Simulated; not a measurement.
# Sr2C: from a guess to a relaxed structure

Aim: relax a trial structure of Sr2C and see where it ends.

Computed with an electronic-structure code (DFT PBE, scalar-relativistic, plane waves, PAW, unless a step's input says otherwise).

1 further run of the same task is left out (it didn't finish).

**1. The starting structure**

The structure is hexagonal, space group P-6m2 (No. 187). The conventional cell has a = 3.670 Å, b = 3.670 Å, c = 6.022 Å, α = 90.00°, β = 90.00°, γ = 120.00°. Sr (site symmetry -6m2) is surrounded by 3 C at 2.12 Å. Sr (site symmetry -6m2) has 2 Sr at 3.01 Å as nearest neighbours. Around C (site symmetry -6m2) lie 3 Sr at 2.12 Å.

Structure file:

```
CELL_PARAMETERS angstrom
3.66983 0.00000 0.00000
-1.83491 3.17816 0.00000
0.00000 0.00000 6.02201
ATOMIC_POSITIONS crystal
Sr 0.66667 0.33333 0.50000
Sr 0.66667 0.33333 0.00000
C 0.00000 0.00000 0.50000
```

Recipe of the guess: random cell by space group and Wyckoff sites (P-6m2, No. 187). Its size is a rough estimate.

**2. The guess as it stands, on a coarse mesh**

input.yaml

```yaml
crystal:
  lattice:
    - [3.66982784, 0.0, 0.0]
    - [-1.83491392, 3.17816414, 0.0]
    - [0.0, 0.0, 6.02201064]
  atoms:
    - { symbol: Sr, position: [0.66666667, 0.33333333, 0.5] }
    - { symbol: Sr, position: [0.66666667, 0.33333333, 0.0] }
    - { symbol: C, position: [0.0, 0.0, 0.5] }
basis:
  ecutwfc: 420
kpoints:
  mp_grid: { grid: [6, 6, 4] }
hamiltonian:
  xc: pbe
scf:
  occupations: { method: gaussian, width: 0.1 }
  lower_state_search: "off"
output:
  forces: true
  stress: true
  eigenvalues: true
```

On the command line:

```
dft run input.yaml --threads 1 --pin off --max-ram 2560MiB --backend cpu --events-out ev --progress --plain --runs-dir out
```

What it wrote, cut to the lines that bear on the results:

```text
[...]
SCF converged after 7 iterations
Free energy (F): -7333.156490 eV
[...]
E sigma→0 (E₀):  -7333.144008 eV
Entropy (-TS):   -0.024963 eV (-8.321 meV/atom)
Fermi energy:    9.377589 eV
[...]
--- Forces (eV/Å), atoms counted from 1 ---
  atom   1  Sr    -0.00000000    -0.00000000    -0.00000000
  atom   2  Sr    -0.00000000    -0.00000000    -0.00000000
  atom   3  C      0.00000000     0.00000000    -0.00000000
[...]
--- Stress (GPa, compression-positive) ---
       27.730018       0.000000      -0.000000
        0.000000      27.730018      -0.000000
       -0.000000      -0.000000      11.298951
  P = ⅓ Tr σ = 22.2530 GPa (222.530 kbar)
--- Band table (eV; the first three rows and the last of 21) ---
  k-point 0: bands = ["-27.2415", "-24.5609", "-9.8781", "-8.8640", "-8.8640", "-6.7499", "-6.5898", "-6.5898", "0.1262", "6.6905", "7.6036", "7.6036", "8.1086", "9.8837", "12.2330", "12.2330"]
[...]
```

Run time: 2.6 s. Hardware: 1 thread of Arm Neoverse V1, shared host; peak memory 0.3 GiB.

From the probe: pressure 22.3 GPa, largest force 0.00 eV/Å, gap on this mesh none (metal). A cheap, loose relaxation comes first.

**3. Spin check on a coarse mesh**

input.yaml: that of step 2 with these lines changed.

```diff
@@ -8,3 +8,3 @@
     - { symbol: Sr, position: [0.66666667, 0.33333333, 0.0] }
-    - { symbol: C, position: [0.0, 0.0, 0.5] }
+    - { symbol: C, position: [0.0, 0.0, 0.5], spin: 1.0 }
 basis:
@@ -22 +22,4 @@
   eigenvalues: true
+  populations: true
+magnetization:
+  spin_polarized: true
```

On the command line:

```
dft run input.yaml --threads 1 --pin off --max-ram 2560MiB --backend cpu --events-out ev --progress --plain --runs-dir out
```

What it wrote, cut to the lines that bear on the results:

```text
[...]
SCF converged after 23 iterations
Magnetization: 0.4674 μB (12.2337 up, 11.7663 down)
Absolute magnetization: 0.4716 μB (∫|ρ↑−ρ↓|, with the PAW one-centre terms)
Spin contamination: 0.0097 ħ² per cell (⟨S²⟩ above its minimum at these occupations)
Per-site moments (μB) at R_I (Å): [(0.009590739989397057, 0.8739951380813638), (0.11283465905845703, 1.2420396945), (0.028389509975737102, 0.8739951380813638)]
[...]
--- Band table (eV; the first three rows and the last of 42) ---
  k-point 0 ↑: bands = ["-27.2677", "-24.5787", "-9.8946", "-8.9045", "-8.9045", "-6.7669", "-6.6103", "-6.6103", "0.0888", "6.4799", "7.5617", "7.5617", "8.0706", "9.8160", "12.0876", "12.0876", "12.8796"]
[...]
--- Löwdin populations: 3 sites ---
  site symbol       q [e]    m [muB]
     0     Sr      8.2226     0.0059
     1     Sr      8.9898     0.1815
     2      C      5.6757     0.0431
  spilling = 0.046329 (of n_electrons = 24.000000)
```

It took 12 s on 1 thread of Arm Neoverse V1, shared host; peak memory 0.32 GiB.

Site by site:

| atom | moment in the atom's sphere (μB) | Löwdin electrons |
| --- | --- | --- |
| Sr1 | 0.01 | 8.22 |
| Sr2 | 0.11 | 8.99 |
| C3 | 0.03 | 5.68 |

The Löwdin counts miss 1.11 of the 24 electrons, which the atomic orbitals do not span, so they are no charges.

The same cell is solved with trial moments on C. The largest site moment that stays is 0.11 μB and the cell's total 0.47 μB. The workflow keeps spin only above 0.25 μB on a site, so the next run goes without spin, although a moment survived, so a magnetic state may lie a little lower.

**4. Coarse relaxation**

input.yaml: that of step 3 with these lines changed.

```diff
@@ -8,3 +8,3 @@
     - { symbol: Sr, position: [0.66666667, 0.33333333, 0.0] }
-    - { symbol: C, position: [0.0, 0.0, 0.5], spin: 1.0 }
+    - { symbol: C, position: [0.0, 0.0, 0.5] }
 basis:
@@ -22,4 +22,6 @@
   eigenvalues: true
-  populations: true
-magnetization:
-  spin_polarized: true
+relax:
+  adjacent_minimum: "off"
+  f_tol: 0.04
+  max_steps: 70
+  cell: { stress_tol: 0.4 }
```

On the command line:

```
dft run input.yaml --threads 1 --pin off --max-ram 2560MiB --backend cpu --events-out ev --progress --plain --runs-dir out
```

What it wrote:

```text
Warning: RAYON_NUM_THREADS=1 ignored (pool sized by the plan → 1); use --threads N
Engine: dft, aarch64-unknown-linux-gnu
Pseudopotentials: kind: paw
Pseudopotential: Sr, paw, valence charge 10, recommended cutoff 420 eV (normal), Sr.paw
Pseudopotential: C, paw, valence charge 4, recommended cutoff 420 eV (normal), C.paw
Functional definition: PBE
  parameter kappa = 0.804
  parameter beta = 0.06672455060314922
  exchange = pbe_x(kappa = kappa, mu = beta*pi^2/3)
  correlation = pbe_c(beta = beta)
Crystal: 3 atoms, lattice volume = 70.237 Å³
Basis set: ecut = 420 eV, 1365 PW (Γ), exchange–correlation on 50×50×90 points (8 copies of the dense FFT grid, shifted against one another)
Bands: 16, of which v1, the nominal top of the filled ones, is band 12 counted from 1 (11 counted from 0)
Symmetry: 12 space group operations
Space group: P-6m2 (ITA 187), of the structure as read, at distance tolerance 4.1e-5 Å
k-points: 21 of 144 (time reversal used)
Non-local potential: Sr, projectors of the file, l = 0: 3, l = 1: 2, l = 2: 2
Non-local potential: C, projectors of the file, l = 0: 2, l = 1: 2, l = 2: 1
PAW form: soft (Blöchl's): semilocal exchange-correlation on the pseudo side does not see the compensation charge
PAW one-centre angular grid: Sr, 110 points (default); XC on 64 Gauss nodes
PAW one-centre angular grid: C, 110 points (default); XC on 64 Gauss nodes
Initial density: superposition of atomic densities (neutral atoms: chi_scale 0, normalization atom), corrected by the library's trained network
Initial wavefunctions: pseudopotential atomic-orbital guess
Functional: x = pbe(κ = 0.804, μ = 0.2195149727645171), c = pbe(β = 0.06672455060314922)
SCF iter   1: F=—  HF=-7333.225719 eV  |F-HF|=—  |Δ(HF+E_count)|=         —  Δρ=1.79e-2  dr2=9.23e-1  ethr=1.77e-3  ⟨swp⟩=8.8  Hψ=2413  notcnv=0
preconditioner: auto → Kerker (q_TF=auto, 2.281 Å⁻¹)  [metal: Δε(μ)=0.070 eV  Ē_g=13.392 eV  σ=0.100 eV  W_gap=0.37  n_scr=22 (ndim 8)  ℏωp=19.8 eV  f_vac=0.000  D(μ)=3.00/eV (n_scr^D=22)]
SCF iter   2: F=—  HF=-7333.159131 eV  |F-HF|=—  |Δ(HF+E_count)|=   6.66e-2  Δρ=3.45e-3  dr2=2.00e-2  ethr=1.77e-3  ⟨swp⟩=1.0  Hψ=504  notcnv=0
SCF iter   3: F=—  HF=-7333.156957 eV  |F-HF|=—  |Δ(HF+E_count)|=   2.17e-3  Δρ=1.86e-3  dr2=2.76e-3  ethr=8.35e-5  ⟨swp⟩=1.3  Hψ=344  notcnv=0
SCF iter   4: F=—  HF=-7333.156574 eV  |F-HF|=—  |Δ(HF+E_count)|=   3.82e-4  Δρ=5.35e-4  dr2=3.50e-4  ethr=1.15e-5  ⟨swp⟩=2.2  Hψ=485  notcnv=0
SCF iter   5: F=—  HF=-7333.156571 eV  |F-HF|=—  |Δ(HF+E_count)|=   3.70e-6  Δρ=9.56e-5  dr2=5.69e-6  ethr=1.46e-6  ⟨swp⟩=2.2  Hψ=432  notcnv=0
SCF iter   6: F=—  HF=-7333.156490 eV  |F-HF|=—  |Δ(HF+E_count)|=   8.11e-5  Δρ=3.85e-5  dr2=1.75e-6  ethr=2.37e-8  ⟨swp⟩=2.0  Hψ=545  notcnv=0
SCF iter   7: F=-7333.156490 eV  HF=-7333.156490 eV  |F-HF|=2.09e-8  |Δ(HF+E_count)|=   9.38e-9  Δρ=6.91e-6  dr2=4.63e-8  ethr=4.17e-10  ⟨swp⟩=6.0  Hψ=1907  notcnv=0
SCF 1 converged in 7 iterations: F = -7333.156490 eV  dr2 = 4.63e-8
relax step   1: F+E_penalty+E_count = -7333.15648954 eV  Δ(F+E_penalty+E_count) = +0.000e0 eV  max|allowed force component| = 2.567e-16 eV/Å  Δτ_max = 0.0000 Å  P = +22.253 GPa  Ω = 70.237 Å³  (7 SCF iters, dr2 threshold 1.00e-7 eV, accepted)
Crystal: 3 atoms, lattice volume = 79.214 Å³
Basis set: ecut = 420 eV, 1557 PW (Γ), exchange–correlation on 50×50×90 points (8 copies of the dense FFT grid, shifted against one another)
Initial density: handed on by an earlier stage of this run
Initial wavefunctions: those handed on with the density
SCF iter   1: F=—  HF=-7334.251098 eV  |F-HF|=—  |Δ(HF+E_count)|=         —  Δρ=1.95e-2  dr2=8.08e-1  ethr=3.10e-3  ⟨swp⟩=6.0  Hψ=1848  notcnv=0
preconditioner: auto → Kerker (q_TF=auto, 2.236 Å⁻¹)  [metal: Δε(μ)=0.031 eV  Ē_g=4.219 eV  σ=0.100 eV  W_gap=0.17  n_scr=22 (ndim 8)  ℏωp=11.8 eV  f_vac=0.000  D(μ)=5.69/eV (n_scr^D=66)]
SCF iter   2: F=—  HF=-7334.194262 eV  |F-HF|=—  |Δ(HF+E_count)|=   5.68e-2  Δρ=7.40e-3  dr2=7.97e-2  ethr=3.10e-3  ⟨swp⟩=1.0  Hψ=504  notcnv=0
SCF iter   3: F=—  HF=-7334.184609 eV  |F-HF|=—  |Δ(HF+E_count)|=   9.65e-3  Δρ=2.05e-3  dr2=5.80e-3  ethr=3.32e-4  ⟨swp⟩=1.8  Hψ=368  notcnv=0
SCF iter   4: F=—  HF=-7334.183586 eV  |F-HF|=—  |Δ(HF+E_count)|=   1.02e-3  Δρ=3.85e-4  dr2=2.18e-4  ethr=2.42e-5  ⟨swp⟩=2.1  Hψ=429  notcnv=0
SCF iter   5: F=—  HF=-7334.183494 eV  |F-HF|=—  |Δ(HF+E_count)|=   9.24e-5  Δρ=7.53e-5  dr2=8.60e-6  ethr=9.08e-7  ⟨swp⟩=2.7  Hψ=603  notcnv=0
SCF iter   6: F=—  HF=-7334.183494 eV  |F-HF|=—  |Δ(HF+E_count)|=   1.68e-7  Δρ=2.19e-5  dr2=4.63e-7  ethr=3.58e-8  ⟨swp⟩=2.9  Hψ=587  notcnv=0
SCF iter   7: F=-7334.183494 eV  HF=-7334.183494 eV  |F-HF|=1.34e-9  |Δ(HF+E_count)|=   1.04e-7  Δρ=4.69e-6  dr2=2.87e-8  ethr=1.25e-9  ⟨swp⟩=7.0  Hψ=1718  notcnv=0
SCF 2 converged in 7 iterations: F = -7334.183494 eV  dr2 = 2.87e-8
relax step   2: F+E_penalty+E_count = -7334.18349392 eV  Δ(F+E_penalty+E_count) = -1.027e0 eV  max|allowed force component| = 7.401e-17 eV/Å  Δτ_max = 0.0000 Å  P = +12.681 GPa  Ω = 79.214 Å³  energy of the carried Pulay correction = -3.915e-3 eV  (7 SCF iters, dr2 threshold 3.00e-7 eV, accepted)
Crystal: 3 atoms, lattice volume = 89.616 Å³
Basis set: ecut = 420 eV, 1761 PW (Γ), exchange–correlation on 50×50×90 points (8 copies of the dense FFT grid, shifted against one another)
SCF iter   1: F=—  HF=-7334.859040 eV  |F-HF|=—  |Δ(HF+E_count)|=         —  Δρ=1.94e-2  dr2=1.18e0  ethr=3.10e-3  ⟨swp⟩=6.1  Hψ=1857  notcnv=0
preconditioner: auto → Kerker (q_TF=auto, 2.190 Å⁻¹)  [metal: Δε(μ)=0.060 eV  Ē_g=3.962 eV  σ=0.100 eV  W_gap=0.32  n_scr=22 (ndim 8)  ℏωp=11.1 eV  f_vac=0.000  D(μ)=5.62/eV (n_scr^D=54)]
SCF iter   2: F=—  HF=-7334.782639 eV  |F-HF|=—  |Δ(HF+E_count)|=   7.64e-2  Δρ=5.33e-3  dr2=5.56e-2  ethr=3.10e-3  ⟨swp⟩=1.0  Hψ=504  notcnv=0
SCF iter   3: F=—  HF=-7334.778323 eV  |F-HF|=—  |Δ(HF+E_count)|=   4.32e-3  Δρ=1.80e-3  dr2=3.88e-3  ethr=2.32e-4  ⟨swp⟩=1.2  Hψ=341  notcnv=0
SCF iter   4: F=—  HF=-7334.778294 eV  |F-HF|=—  |Δ(HF+E_count)|=   2.91e-5  Δρ=3.57e-4  dr2=3.98e-4  ethr=1.62e-5  ⟨swp⟩=2.0  Hψ=422  notcnv=0
SCF iter   5: F=—  HF=-7334.778284 eV  |F-HF|=—  |Δ(HF+E_count)|=   9.76e-6  Δρ=1.69e-4  dr2=6.04e-5  ethr=1.66e-6  ⟨swp⟩=1.5  Hψ=373  notcnv=0
SCF iter   6: F=—  HF=-7334.778250 eV  |F-HF|=—  |Δ(HF+E_count)|=   3.34e-5  Δρ=2.19e-5  dr2=6.20e-7  ethr=2.52e-7  ⟨swp⟩=2.0  Hψ=417  notcnv=0
SCF iter   7: F=-7334.778251 eV  HF=-7334.778251 eV  |F-HF|=4.22e-8  |Δ(HF+E_count)|=   2.75e-7  Δρ=6.11e-6  dr2=9.96e-8  ethr=1.25e-9  ⟨swp⟩=7.1  Hψ=1828  notcnv=0
SCF 3 converged in 7 iterations: F = -7334.778251 eV  dr2 = 9.96e-8
relax step   3: F+E_penalty+E_count = -7334.77825069 eV  Δ(F+E_penalty+E_count) = -5.948e-1 eV  max|allowed force component| = 1.049e-16 eV/Å  Δτ_max = 0.0000 Å  P = +6.484 GPa  Ω = 89.616 Å³  energy of the carried Pulay correction = -7.900e-3 eV  (7 SCF iters, dr2 threshold 3.00e-7 eV, accepted)
[... 11 lines left out ...]
relax step   4: F+E_penalty+E_count = -7335.05221386 eV  Δ(F+E_penalty+E_count) = -2.740e-1 eV  max|allowed force component| = 1.465e-16 eV/Å  Δτ_max = 0.0000 Å  P = +2.769 GPa  Ω = 99.559 Å³  energy of the carried Pulay correction = -1.126e-2 eV  (7 SCF iters, dr2 threshold 3.00e-7 eV, accepted)
[... 12 lines left out ...]
relax step   5: F+E_penalty+E_count = -7335.14389528 eV  Δ(F+E_penalty+E_count) = -9.168e-2 eV  max|allowed force component| = 1.419e-16 eV/Å  Δτ_max = 0.0000 Å  P = +0.759 GPa  Ω = 107.827 Å³  energy of the carried Pulay correction = -1.377e-2 eV  (7 SCF iters, dr2 threshold 3.00e-7 eV, accepted)
[... 12 lines left out ...]
relax step   6: F+E_penalty+E_count = -7335.15697509 eV  Δ(F+E_penalty+E_count) = -1.308e-2 eV  max|allowed force component| = 2.151e-16 eV/Å  Δτ_max = 0.0000 Å  P = +0.029 GPa  Ω = 112.685 Å³  energy of the carried Pulay correction = -1.513e-2 eV  (7 SCF iters, dr2 threshold 3.00e-7 eV, accepted)
[... 12 lines left out ...]
relax step   7: F+E_penalty+E_count = -7335.25695905 eV  Δ(F+E_penalty+E_count) = -9.998e-2 eV  max|allowed force component| = 2.298e-16 eV/Å  Δτ_max = 0.0000 Å  P = +0.789 GPa  Ω = 112.685 Å³  stress off target by 8.40e-1 GPa  SCF on the basis re-selected at this cell (its energy is not comparable with the rows above)  (7 SCF iters)
[... 13 lines left out ...]
relax step   8: F+E_penalty+E_count = -7335.27001679 eV  Δ(F+E_penalty+E_count) = -1.306e-2 eV  max|allowed force component| = 3.500e-16 eV/Å  Δτ_max = 0.0000 Å  P = +0.137 GPa  Ω = 117.477 Å³  energy of the carried Pulay correction = -1.506e-3 eV  (7 SCF iters, dr2 threshold 3.00e-7 eV, accepted)
Basis set: ecut = 420 eV, 2299 PW (Γ), exchange–correlation on 60×60×108 points (8 copies of the dense FFT grid, shifted against one another)
iter 1 solved again at ethr=2.50e-6 eV; its pass at ethr=3.10e-3 eV (dr2=6.00e-4 eV) is discarded
SCF iter   1: F=—  HF=-7335.271616 eV  |F-HF|=—  |Δ(HF+E_count)|=         —  Δρ=7.61e-5  dr2=3.17e-6  ethr=2.50e-6  ⟨swp⟩=3.3  Hψ=3348  notcnv=0
eigensolver tolerance schedule: the retry pair's looser diagonalisation over-reported the residual by 188.16 of it (diagonalisation noise at 0.18 of the residual, at the tolerance the schedule requests for it); recorded, not acted on — ethr = c·dr2/N_el stays at c = 1.0e-1
preconditioner: auto → Kerker (q_TF=auto, 2.094 Å⁻¹)  [metal: Δε(μ)=0.040 eV  Ē_g=3.817 eV  σ=0.100 eV  W_gap=0.22  n_scr=22 (ndim 8)  ℏωp=9.7 eV  f_vac=0.000  D(μ)=5.16/eV (n_scr^D=36)]
SCF iter   2: F=—  HF=-7335.271610 eV  |F-HF|=—  |Δ(HF+E_count)|=   6.22e-6  Δρ=3.79e-5  dr2=2.65e-7  ethr=1.32e-8  ⟨swp⟩=2.1  Hψ=503  notcnv=0
SCF iter   3: F=—  HF=-7335.271605 eV  |F-HF|=—  |Δ(HF+E_count)|=   5.32e-6  Δρ=9.70e-6  dr2=2.08e-8  ethr=1.11e-9  ⟨swp⟩=2.1  Hψ=486  notcnv=0
iter 4 did not close the SCF: its close was put off for the readings that it lacked (scf_convergence_deferred on its scf_iter line)
SCF iter   4: F=-7335.271605 eV  HF=-7335.271605 eV  |F-HF|=1.68e-10  |Δ(HF+E_count)|=   1.31e-7  Δρ=8.17e-7  dr2=9.38e-10  ethr=8.67e-11  ⟨swp⟩=2.0  Hψ=434  notcnv=0
iter 5 did not close the SCF: its close was put off for the readings that it lacked (scf_convergence_deferred on its scf_iter line)
SCF iter   5: F=-7335.271605 eV  HF=-7335.271605 eV  |F-HF|=1.18e-11  |Δ(HF+E_count)|=  4.23e-10  Δρ=2.10e-7  dr2=1.41e-10  ethr=3.91e-12  ⟨swp⟩=2.2  Hψ=448  notcnv=0
SCF iter   6: F=-7335.271605 eV  HF=-7335.271605 eV  |F-HF|=0.00e0  |Δ(HF+E_count)|=  2.91e-11  Δρ=7.80e-8  dr2=9.79e-12  ethr=1.00e-12  ⟨swp⟩=3.0  Hψ=1237  notcnv=0
SCF 9 converged in 6 iterations: F = -7335.271605 eV  dr2 = 9.79e-12
relax step   9: F+E_penalty+E_count = -7335.27160483 eV  Δ(F+E_penalty+E_count) = -1.588e-3 eV  max|allowed force component| = 3.385e-16 eV/Å  Δτ_max = 0.0000 Å  P = +0.139 GPa  Ω = 117.477 Å³  stress off target by 2.73e-1 GPa  SCF on the basis re-selected at this cell (its energy is not comparable with the rows above)  (6 SCF iters)
basis re-selected at this cell: Δ(F+E_penalty+E_count) = -1.588e-3 eV, ΔP = +0.002 GPa vs the last step (what re-selecting the basis moved, of the pressure what is left beyond the Pulay correction that the steps carried, after the strain that the cell walked since its last selection, with what the two solves' SCF thresholds leave and, on support functions, any second-order correction that the steps lacked; it is no measure of the basis error at this ecutwfc). The dense FFT grid was sized anew with the basis: this SCF ran on 30×30×54 points, the steps before it on 30×30×50, so part of this shift can come from that change (see relax.cell in the input reference). This SCF's stress stands 2.73e-1 GPa from its target on what of the cell is left free (relax.cell.stress_tol is 4.00e-1 GPa) and its largest allowed force component is 3.38e-16 eV/Å (relax.f_tol is 4.00e-2 eV/Å): within both
SCF converged after 6 iterations
Free energy (F): -7335.271605 eV
Harris-Foulkes:  -7335.271605 eV  (|F-HF|=0.00e0)
Internal energy: -7335.245798 eV  (E = F + TS)
E sigma→0 (E₀):  -7335.258701 eV
Entropy (-TS):   -0.025807 eV (-8.602 meV/atom)
Fermi energy:    4.545683 eV
--- Per-component energies (eV) ---
  E_band       = -267.829019
  E_kinetic    = 566.921875
  E_local      = -1748.704275  (includes V_loc(G=0)·N_el)
  E_nonlocal   = 432.857039
  E_hartree    = 472.003036
  E_xc         = -389.628547
  E_vxc        = -376.831039  (∫ρ·V_xc dr)
  E_paw        = -5487.220115  (= ΣΔE_a)
  E_vpaw       = -86.078688  (= ΣTr[D̂ρ^β])
  E_aug_tail   = 0.000001  (compensation charges beyond the density's cutoff)
  E_ewald      = -1181.474811
  E_smearing   = -0.025807  (= −TS)
  E_closure    = -0.000000  (closes the sum)
  Σ components = -7335.271605   (vs F -7335.271605, Δ=0.00e0)
--- Forces (eV/Å), atoms counted from 1 ---
  atom   1  Sr    -0.00000000    -0.00000000     0.00000000
  atom   2  Sr    -0.00000000    -0.00000000     0.00000000
  atom   3  C      0.00000000     0.00000000    -0.00000000
  max |Σ_I F_I| component: 3.17e-16 eV/Å
--- Stress (GPa, compression-positive) ---
        0.071462       0.000000       0.000000
        0.000000       0.071462      -0.000000
        0.000000      -0.000000       0.273212
  P = ⅓ Tr σ = 0.1387 GPa (1.387 kbar)
--- Band table (eV; the first three rows and the last of 21) ---
  k-point 0: bands = ["-32.5910", "-29.6548", "-14.6580", "-14.4378", "-14.4378", "-11.9959", "-11.6249", "-11.6249", "-3.9576", "2.0291", "3.6810", "3.8065", "3.8065", "5.2616", "6.8888", "6.8888"]
  k-point 1: bands = ["-32.5909", "-29.6549", "-14.6532", "-14.4378", "-14.4378", "-12.0050", "-11.6250", "-11.6250", "-3.9536", "1.9439", "3.8089", "3.8089", "4.0168", "5.2066", "6.8762", "6.8762"]
  k-point 2: bands = ["-32.5909", "-29.6549", "-14.6484", "-14.4377", "-14.4377", "-12.0140", "-11.6251", "-11.6251", "-3.9497", "1.8720", "3.8114", "3.8114", "4.6092", "4.8629", "6.8637", "6.8637"]
  k-point 20: bands = ["-32.5807", "-29.6382", "-14.6270", "-14.5391", "-14.5386", "-11.9780", "-11.9516", "-11.7913", "-3.0091", "3.6477", "3.9340", "4.6039", "4.9947", "5.9047", "6.2006", "6.2592"]
--- Relaxed structure (7 steps of the walk, 7 accepted, 2 SCFs on fresh bases) ---
  F+E_penalty+E_count = -7335.27160483 eV   max|allowed force component| = 3.385e-16 eV/Å   (the final SCF, on the basis selected at the relaxed cell)
  cell:  # Å, volume = 117.4767 Å³
    - [4.258403304262081, 3.267250151008175e-17, -2.7336480056903948e-17]
    - [-2.1292016521310404, 3.6878854410505557, 1.3668240028451971e-17]
    - [-4.4857846433464175e-17, -7.495999672181456e-33, 7.480448035161825]
  atoms:
    - { symbol: Sr, position: [0.6666666666666667, 0.3333333333333334, 0.49999999999999994] }
    - { symbol: Sr, position: [0.6666666666666667, 0.3333333333333334, -3.851859888774472e-34] }
    - { symbol: C, position: [3.289549685743081e-17, 3.700743442989875e-17, 0.49999999999999994] }
```

Wall time 30 s (1 thread of Arm Neoverse V1, shared host); peak memory 0.37 GiB.

Step by step:

```
step  energy from step 1 (eV/cell)  largest force component (eV/Å)  pressure (GPa)  volume (Å³)
   1                        0.0000                          0.0000           22.25        70.24
   2                       -1.0270                          0.0000           12.68        79.21
   3                       -1.6218                          0.0000            6.48        89.62
   4                       -1.8957                          0.0000            2.77        99.56
   5                       -1.9874                          0.0000            0.76       107.83
   6                       -2.0005                          0.0000            0.03       112.68
   7                       -2.1005                          0.0000            0.79       112.68
   8                       -2.1135                          0.0000            0.14       117.48
   9                       -2.1151                          0.0000            0.14       117.48
```

Step 1 is the start. Steps 7, 9 each repeat the geometry before them on a plane-wave basis chosen anew, so the energy can jump there without any move.

|  | before | after | change |
| --- | --- | --- | --- |
| a (Å) | 3.670 | 4.258 | +16.0 % |
| b (Å) | 3.670 | 4.258 | +16.0 % |
| c (Å) | 6.022 | 7.480 | +24.2 % |
| volume (Å³/atom) | 23.41 | 39.16 | +67.3 % |
| shortest distance (Å) | 2.119 | 2.459 | +16.0 % |
| space group (0.01 Å) | P-6m2 | P-6m2 | same |

Forces and stress were held to the start's 12 operations: a distortion of lower symmetry was not tested.

(Continued in part 2 of 4.)
